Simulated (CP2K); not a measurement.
# PM6 run of C3H7MgO (SMILES CC(C)[O][Mg])

What is the vertical doublet–quartet gap of C3H7MgO at PM6? 

Program for the calculation: CP2K 2026.2.

4 further runs of the same task are left out: 4 that didn't finish.

### 1 The system as given

C3H7MgO: 12 atoms, total charge 0, spin state doublet. SMILES: `CC(C)[O][Mg]`. Geometry: a rough force-field guess. This is one conformer, not always the lowest.

Bond lengths: C1–C2 1.522 Å, C2–C3 1.498 Å, C2–O4 1.405 Å, O4–Mg5 1.951 Å, C1–H6 1.181 Å, C1–H7 1.088 Å, C1–H8 1.061 Å, C2–H9 1.156 Å, C3–H10 1.137 Å, C3–H11 1.089 Å, C3–H12 1.138 Å. Some angles: C1–C2–C3 108.2°, C1–C2–O4 113.6°, C3–C2–O4 106.4°, C2–O4–Mg5 107.5°, C1–C2–H9 110.1°, C3–C2–H9 108.7°, O4–C2–H9 109.6°, C2–C1–H6 105.5°, C2–C1–H7 110.8°, C2–C1–H8 110.6°.

### 2 Energy and forces at PM6

The input, run.inp:

```
&GLOBAL
   PROJECT_NAME run
   RUN_TYPE ENERGY_FORCE
   PRINT_LEVEL MEDIUM
&END GLOBAL

&FORCE_EVAL
   METHOD QUICKSTEP
   &DFT
      MULTIPLICITY 2
      LSD T
      &QS
         METHOD PM6
         EPS_DEFAULT 1.0E-10
         &SE
            &COULOMB
               CUTOFF [angstrom] 50
               RC_RANGE [angstrom] 0
            &END COULOMB
            &EXCHANGE
               CUTOFF [angstrom] 50
               RC_RANGE [angstrom] 0
            &END EXCHANGE
         &END SE
      &END QS
      &POISSON
         PERIODIC NONE
         POISSON_SOLVER ANALYTIC
      &END POISSON
      &SCF
         SCF_GUESS ATOMIC
         EPS_SCF 1.0E-07
         MAX_SCF 80
         ADDED_MOS 2
         &DIAGONALIZATION
            ALGORITHM STANDARD
         &END DIAGONALIZATION
         &MIXING
            METHOD DIRECT_P_MIXING
            ALPHA 0.4
         &END MIXING
      &END SCF
      ! extra output
      &PRINT
         &MOMENTS
            PERIODIC F
            REFERENCE COM
            MAX_MOMENT 1
         &END MOMENTS
         &MO ON
            ENERGIES T
            OCCUPATION_NUMBERS T
            NDIGITS 6
            &EACH
               QS_SCF 0
            &END EACH
            ADD_LAST NUMERIC
         &END MO
         &HIRSHFELD OFF
         &END HIRSHFELD
      &END PRINT
   &END DFT
   &SUBSYS
      ! vacuum box
      &CELL
         ABC 20.2 20.2 18.2
         PERIODIC NONE
      &END CELL
      &COORD
         C     -1.204600    -0.805600     0.003600
         C     -0.196800     0.333800     0.056900
         C      1.176400    -0.259000     0.145900
         O     -0.205500     1.146400    -1.088800
         Mg     0.691100     2.816900    -0.629800
         H     -2.263400    -0.287700    -0.075100
         H     -1.066600    -1.400700    -0.897000
         H     -1.172700    -1.374100     0.898900
         H     -0.380500     0.984200     0.995000
         H      1.964500     0.554700     0.244600
         H      1.421300    -0.885400    -0.710500
         H      1.313900    -0.878600     1.090400
      &END COORD
      &TOPOLOGY
         &CENTER_COORDINATES
         &END CENTER_COORDINATES
      &END TOPOLOGY
   &END SUBSYS
   &PRINT
      &FORCES ON
      &END FORCES
   &END PRINT
&END FORCE_EVAL
```

Run with:

```console
$ OMP_NUM_THREADS=1 cp2k.psmp -i run.inp -o run.out
```

The log of the run:

```text
CP2K| version string:                                       CP2K version 2026.2
[...]
 GLOBAL| Method name                                                        CP2K
[...]
 GLOBAL| Run type                                                   ENERGY_FORCE
[...]
                             - Atoms:                                         12
[...]
                             - Spherical basis functions:                     27
[...]
 Number of electrons:                                                         14
[...]
     1 P_Mix/Diag. 0.40E+00    0.0     0.72505686       -21.1618825304 -2.12E+01
[...]
    27 DIIS/Diag.  0.73E-07    0.0     0.00000009       -28.5546780995 -2.77E-13
  *** SCF run converged in    27 steps ***
  Core-core repulsion energy [eV]:                           1930.31709269645989
  Core Hamiltonian energy [eV]:                             -1267.89237262675169
  Two-electron integral energy [eV]:                        -2878.87405346873538
  Electronic energy [eV]:                                   -2707.32939936111961
  Total energy [eV]:                                         -777.01230666465949
  Atomic reference energy [eV]:                               775.64122222741560
  Heat of formation [kcal/mol]:                               -31.61796075172153
[...]
 SE_DIPOLE| Moment [Debye]         -1.65904357      -2.34738244      -1.98812766
 SE_DIPOLE| Derivative [a.u.]       0.00000000       0.00000000       0.00000000
 ENERGY| Total FORCE_EVAL ( QS ) energy [hartree]            -28.554678099454598
 FORCES| Atomic forces [hartree/bohr]
 FORCES|   Atom     x               y               z               |f|
 FORCES|      1 -4.17910536E-02  3.80571785E-02 -1.64364068E-02   5.88642206E-02
 FORCES|      2 -5.79333548E-04  1.38006702E-02  1.11671388E-02   1.77622947E-02
 FORCES|      3  4.43887888E-02 -3.49859864E-03  3.28295852E-02   5.53207595E-02
 FORCES|      4  3.89965371E-03  3.22407096E-02  1.37032654E-02   3.52484061E-02
 FORCES|      5 -1.60587352E-02 -3.00504705E-02 -1.37364019E-02   3.67369363E-02
 FORCES|      6  2.88307682E-02 -2.05431167E-02  8.01967109E-04   3.54101114E-02
 FORCES|      7 -1.85708920E-03 -3.57586951E-03  2.53551457E-04   4.03731487E-03
 FORCES|      8 -1.58105682E-03 -1.15597009E-02  8.60964123E-03   1.45000810E-02
 FORCES|      9 -3.24731843E-03 -9.03260903E-03 -1.27934294E-02   1.59939032E-02
 FORCES|     10 -1.01271211E-02 -1.39511308E-02 -5.18717140E-03   1.80027604E-02
 FORCES|     11  8.40661552E-04  3.06316438E-04 -1.82032361E-03   2.02832928E-03
 FORCES|     12 -2.71816423E-03  7.80662153E-03 -1.73914161E-02   1.92559890E-02
 FORCES| Sum     5.55111512E-17 -1.13103971E-15  2.49800181E-16
[...]
```

Run time: 0.88 s. Hardware: 1 thread of Intel Xeon 6975P-C (Granite Rapids), shared host; peak memory 0.19 GiB.

### 3 The quartet

The input, qs.inp:

```
&GLOBAL
 PROJECT qs
 RUN_TYPE ENERGY_FORCE
 PRINT_LEVEL MEDIUM
&END GLOBAL
&FORCE_EVAL
 METHOD QS
 &DFT
  CHARGE 0
  MULTIPLICITY 4
  UKS T
  &QS
   METHOD PM6
   EPS_DEFAULT 1.0E-10
   &SE
    &COULOMB
     CUTOFF [angstrom] 50
     RC_RANGE [angstrom] 0
    &END COULOMB
    &EXCHANGE
     CUTOFF [angstrom] 50
     RC_RANGE [angstrom] 0
    &END EXCHANGE
   &END SE
  &END QS
  &POISSON
   PERIODIC NONE
   POISSON_SOLVER ANALYTIC
  &END POISSON
  &SCF
   SCF_GUESS ATOMIC
   EPS_SCF 1.0E-07
   MAX_SCF 50
   &OT ON
    MINIMIZER DIIS
    PRECONDITIONER FULL_SINGLE_INVERSE
   &END OT
   &OUTER_SCF
    EPS_SCF 1.0E-07
    MAX_SCF 8
   &END OUTER_SCF
  &END SCF
  &PRINT
   &MOMENTS
    PERIODIC F
    REFERENCE COM
    MAX_MOMENT 1
   &END MOMENTS
   &MO_CUBES
    NLUMO 1
    NHOMO -1
    WRITE_CUBE F
   &END MO_CUBES
   &HIRSHFELD OFF
   &END HIRSHFELD
  &END PRINT
 &END DFT
 &SUBSYS
  &CELL
   ABC [angstrom] 20.2 20.2 18.2
   PERIODIC NONE
  &END CELL
  &COORD
   C     -1.204600    -0.805600     0.003600
   C     -0.196800     0.333800     0.056900
   C      1.176400    -0.259000     0.145900
   O     -0.205500     1.146400    -1.088800
   Mg     0.691100     2.816900    -0.629800
   H     -2.263400    -0.287700    -0.075100
   H     -1.066600    -1.400700    -0.897000
   H     -1.172700    -1.374100     0.898900
   H     -0.380500     0.984200     0.995000
   H      1.964500     0.554700     0.244600
   H      1.421300    -0.885400    -0.710500
   H      1.313900    -0.878600     1.090400
  &END COORD
  &TOPOLOGY
   &CENTER_COORDINATES
   &END CENTER_COORDINATES
  &END TOPOLOGY
 &END SUBSYS
 &PRINT
  &FORCES ON
  &END FORCES
 &END PRINT
&END FORCE_EVAL
```

Run with:

```console
$ OMP_NUM_THREADS=1 cp2k.psmp -i qs.inp > qs.out 2>&1
```

The log of the run:

```text
CP2K| version string:                                       CP2K version 2026.2
[...]
 GLOBAL| Method name                                                        CP2K
[...]
 GLOBAL| Run type                                                   ENERGY_FORCE
[...]
                             - Atoms:                                         12
[...]
                             - Spherical basis functions:                     27
[...]
 Number of electrons:                                                         15
[...]
     1 OT DIIS     0.80E-01    0.0     0.12718268       -23.1808069371 -2.32E+01
[...]
    43 OT DIIS     0.80E-01    0.0     0.00000009       -28.4344108262 -1.04E-11
  *** SCF run converged in    43 steps ***
  Core-core repulsion energy [eV]:                           1930.31709269645989
  Core Hamiltonian energy [eV]:                             -1218.20988674602813
  Two-electron integral energy [eV]:                        -2971.69374735643714
  Electronic energy [eV]:                                   -2704.05676042424648
  Total energy [eV]:                                         -773.73966772778670
  Atomic reference energy [eV]:                               775.64122222741560
  Heat of formation [kcal/mol]:                                43.85089196795107
[...]
 SE_DIPOLE| Moment [Debye]          0.83733529       3.51594144      -1.33655796
 SE_DIPOLE| Derivative [a.u.]       0.00000000       0.00000000       0.00000000
 *** WARNING in qs_scf_post_se.F:140 :: Printing of MO cube files not ***
 *** implemented for Semi-Empirical method.                           ***
 ENERGY| Total FORCE_EVAL ( QS ) energy [hartree]            -28.434410826251941
 FORCES| Atomic forces [hartree/bohr]
 FORCES|   Atom     x               y               z               |f|
 FORCES|      1 -4.01060001E-02  3.97499483E-02 -1.98744756E-02   5.98627131E-02
 FORCES|      2 -7.18953374E-03 -2.58519254E-03  3.06228158E-02   3.15615187E-02
 FORCES|      3  4.07394844E-02  1.71242488E-03  2.26425488E-02   4.66403581E-02
 FORCES|      4 -1.55819459E-02 -9.85675542E-03 -1.11679527E-02   2.15563409E-02
 FORCES|      5  1.15452009E-02  2.10722794E-02 -8.89908172E-05   2.40279117E-02
 FORCES|      6  2.74157355E-02 -2.10593296E-02  2.07451797E-03   3.46326658E-02
 FORCES|      7 -2.34278865E-03 -5.59600969E-03  6.58719668E-04   6.10228603E-03
 FORCES|      8 -1.77265528E-03 -1.21688227E-02  9.64160234E-03   1.56263575E-02
 FORCES|      9 -1.81186058E-03 -6.65314703E-03 -1.26676131E-02   1.44227468E-02
 FORCES|     10 -8.25834424E-03 -1.18539921E-02 -4.05517573E-03   1.50053933E-02
 FORCES|     11  1.92763260E-03 -9.58413042E-04 -1.86266466E-03   2.84672490E-03
 FORCES|     12 -4.56492495E-03  8.19700954E-03 -1.59233319E-02   1.84819373E-02
 FORCES| Sum     5.82867088E-16  7.21644966E-16  3.88578059E-16
[...]
```

Wall time 2.3 s (1 thread of Intel Xeon 6975P-C (Granite Rapids), shared host); peak memory 0.19 GiB.

### 4 Results

Level: PM6.

| quantity | value |
| --- | --- |
| doublet: total energy | -28.55468 Eh |
| doublet: dipole moment | 3.50 D |
| doublet: HOMO energy (highest over α and β) | -7.94 eV |
| doublet: LUMO energy (lowest over α and β) | -1.98 eV |
| doublet: heat of formation at this unrelaxed shape | -31.6 kcal/mol |
| doublet: largest force on an atom | 3.027 eV/Å |
| quartet: total energy | -28.43441 Eh |
| quartet: dipole moment | 3.85 D |
| quartet: heat of formation at this unrelaxed shape | 43.9 kcal/mol |
| quartet: largest force on an atom | 3.078 eV/Å |
| vertical energy of the quartet above the doublet | 3.273 eV |

In words: At this shape the quartet lies 3.27 eV (316 kJ/mol) above the doublet. The largest force (doublet) is 3.03 eV/Å: the shape isn't a stationary point for this species at this level.
